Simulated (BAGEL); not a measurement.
# SeO (Selenium monoxide) at UHF/6-31G(d) (density fitting with qzvpp-jkfit, spherical functions)

Aim: the vertical electron affinity of SeO (Selenium monoxide) at UHF/6-31G* (density fitting with qzvpp-jkfit, spherical functions), from 2 runs. 

The results are computed with BAGEL 1.2.2.

## 1. The structure to begin with

SeO has 2 atoms, charge 0, and is taken as a triplet. SMILES: `O=[Se]`. Geometry: a GFN2-xTB relaxation, a rough one for these elements and not checked as a minimum.

Bond lengths: O1–Se2 1.604 Å.

## 2. A single-point energy at UHF/6-31G(d) (density fitting with qzvpp-jkfit, spherical functions)

Contents of hf.json:

```json
{ "bagel": [

{
  "title": "molecule",
  "basis": "6-31gs.json",
  "df_basis": "qzvpp-jkfit",
  "angstrom": "true",
  "geometry": [
    { "atom": "O", "xyz": [    0.000000,    0.000000,    0.000000 ] },
    { "atom": "Se", "xyz": [    0.000000,    0.000000,    1.604210 ] }
  ]
},
{ "title": "uhf", "nopen": 2 },
{ "title": "print", "file": "orbitals.molden", "orbitals": "true" }

]}
```

The basis set 6-31G* is read from a file made from the Basis Set Exchange's data (not shown).

Started as:

```console
$ BAGEL_NUM_THREADS=1 BAGEL hf.json > hf.out
```

What it wrote:

```text
* using 1 threads per process

  ===============================================================
  ===============================================================

  *** Geometry ***

  { "atom" : "O", "xyz" : [      0.000000,      0.000000,      0.000000 ] },
  { "atom" : "Se", "xyz" : [      0.000000,      0.000000,      3.031518 ] },

  Number of auxiliary basis functions:      343

  Since a DF basis is specified, we compute 2- and 3-index integrals:
    o Being stored without compression. Storage requirement is 0.006 GB

  Number of basis functions:       46
  Number of electrons      :       42

    * METHOD: MOLECULE                             0.09

  *** Open-shell HF ***

  === Nuclear Repulsion ===
    89.7240394351

      * DIIS with orbital gradients will be used.

  === UHF iteration (6-31gs.json) ===
      0      -2474.17425749          0.05292817           0.04
      1      -2474.16778582          0.05832088           0.04
      2      -2474.18156621          0.05593539           0.04
      3      -2474.33836229          0.00178353           0.04
      4      -2474.33949318          0.00095760           0.04
      5      -2474.33997314          0.00071590           0.04
      6      -2474.34037735          0.00054670           0.04
      7      -2474.34067324          0.00026056           0.04
      8      -2474.34067818          0.00009002           0.04
      9      -2474.34068906          0.00003312           0.04
     10      -2474.34069101          0.00001138           0.04
     11      -2474.34069133          0.00000371           0.04
     12      -2474.34069139          0.00000191           0.04
     13      -2474.34069141          0.00000137           0.04
     14      -2474.34069142          0.00000039           0.04
     15      -2474.34069142          0.00000021           0.04
     16      -2474.34069142          0.00000009           0.04
     17      -2474.34069142          0.00000002           0.04
     18      -2474.34069142          0.00000001           0.04
    * SCF iteration converged.

    * S^2 (UHF) is 2.0399

    * Permanent dipole moment:
           (    0.000000,    -0.000000,    -0.949459) a.u.

    * METHOD: UHF                                  0.82

    * METHOD: PRINT                                0.00

  ===============================================================
```

It took 1.1 s on 1 thread of Arm Neoverse V2, shared host.

## 3. The doublet anion

Contents of calc.json:

```json
{ "bagel": [

{
  "title": "molecule",
  "basis": "6-31gs.json",
  "df_basis": "qzvpp-jkfit",
  "angstrom": true,
  "geometry": [
    { "atom": "O", "xyz": [       0.000000,       0.000000,       0.000000 ] },
    { "atom": "Se", "xyz": [       0.000000,       0.000000,       1.604210 ] }
  ]
},

{ "title": "uhf", "charge": -1, "nopen": 1 },

{ "title": "print", "file": "orbitals.molden", "orbitals": true }

]}
```

The basis set 6-31G* is read from a file made from the Basis Set Exchange's data (not shown).

Started as:

```console
$ BAGEL_NUM_THREADS=1 BAGEL calc.json > calc.out
```

What it wrote:

```text
* using 1 threads per process

  ===============================================================
  ===============================================================

  *** Geometry ***

  { "atom" : "O", "xyz" : [      0.000000,      0.000000,      0.000000 ] },
  { "atom" : "Se", "xyz" : [      0.000000,      0.000000,      3.031518 ] },

  Number of auxiliary basis functions:      343

  Since a DF basis is specified, we compute 2- and 3-index integrals:
    o Being stored without compression. Storage requirement is 0.006 GB

  Number of basis functions:       46
  Number of electrons      :       42

    * METHOD: MOLECULE                             0.09

  *** Open-shell HF ***

  === Nuclear Repulsion ===
    89.7240394351

      * DIIS with orbital gradients will be used.

  === UHF iteration (6-31gs.json) ===
      0      -2474.13913497          0.05748388           0.04
      1      -2474.21421979          0.05066170           0.04
      2      -2474.25614758          0.03983444           0.04
      3      -2474.33807456          0.00276290           0.04
      4      -2474.33930637          0.00161712           0.04
      5      -2474.34026960          0.00131022           0.04
      6      -2474.34217506          0.00090430           0.04
      7      -2474.34321214          0.00023593           0.04
      8      -2474.34324647          0.00010633           0.04
      9      -2474.34325290          0.00003598           0.04
     10      -2474.34325652          0.00002180           0.04
     11      -2474.34325738          0.00000663           0.04
     12      -2474.34325787          0.00000185           0.04
     13      -2474.34325799          0.00000111           0.04
     14      -2474.34325804          0.00000050           0.04
     15      -2474.34325806          0.00000020           0.04
     16      -2474.34325807          0.00000007           0.04
     17      -2474.34325807          0.00000005           0.04
     18      -2474.34325807          0.00000004           0.04
     19      -2474.34325807          0.00000002           0.04
     20      -2474.34325807          0.00000001           0.04
    * SCF iteration converged.

    * S^2 (UHF) is 0.7679

    * Permanent dipole moment:
           (    0.000000,    -0.000000,    -0.574715) a.u.

    * METHOD: UHF                                  0.88

    * METHOD: PRINT                                0.00

  ===============================================================
```

Run time: 1.1 s. Hardware: 1 thread of Arm Neoverse V2, shared host.

## 4. Results

Level: UHF/6-31G* (density fitting with qzvpp-jkfit, spherical functions).

| quantity | value |
| --- | --- |
| triplet SeO: total energy | -2474.34069 Eh |
| triplet SeO: dipole moment | 2.41 D |
| triplet SeO: ⟨S²⟩ | 2.040 |
| doublet anion: total energy | -2474.34326 Eh |
| doublet anion: ⟨S²⟩ | 0.768 |
| vertical electron affinity (to the doublet anion) | 0.070 eV |

At fixed nuclei the extra electron is bound by 0.07 eV (6.7 kJ/mol). The basis has no diffuse functions, so the error can pass this value.
